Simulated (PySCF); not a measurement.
# C2H6Te2: the cost of one run

Programs: PySCF 2.14.0, with routines of our own; each step states its level. All values are computed. Atoms count from 0.

## 1. The starting structure

10 atoms, charge 0, multiplicity 1; geometry from: GFN2-xTB.

## 2. Optimising the geometry at PBE0-D3(BJ)/def2-SVP

Job settings and geometry (Å):

```
{"job": {"xc": "PBE0", "basis": "def2-SVP", "d3": "d3bj", "grid": 1, "maxiter": 30, "shake": 0.01, "kind": "geom"}, "charge": 0, "multiplicity": 1}
C      2.190080     0.017020     0.116970
Te     0.900230    -1.705370    -0.141520
Te    -1.262490    -0.675700     1.114560
C     -2.097130     0.225300    -0.642930
H      3.142570    -0.202740    -0.297640
H      1.758390     0.893550    -0.427790
H      2.273390     0.290510     1.161670
H     -2.265160    -0.519000    -1.412190
H     -1.500580     1.019580    -1.002950
H     -3.088860     0.635910    -0.342080
```

Started as:

```bash
$ OMP_NUM_THREADS=1 python heavy_run.py task.json out
```

The driver reads the jobs from task.json and runs them one after another.

**Question.** How long does this first job take on 1 thread of Intel Xeon 6975P-C, shared host, and how much memory does it need?

About 23 s, with a peak of 0.46 GiB.
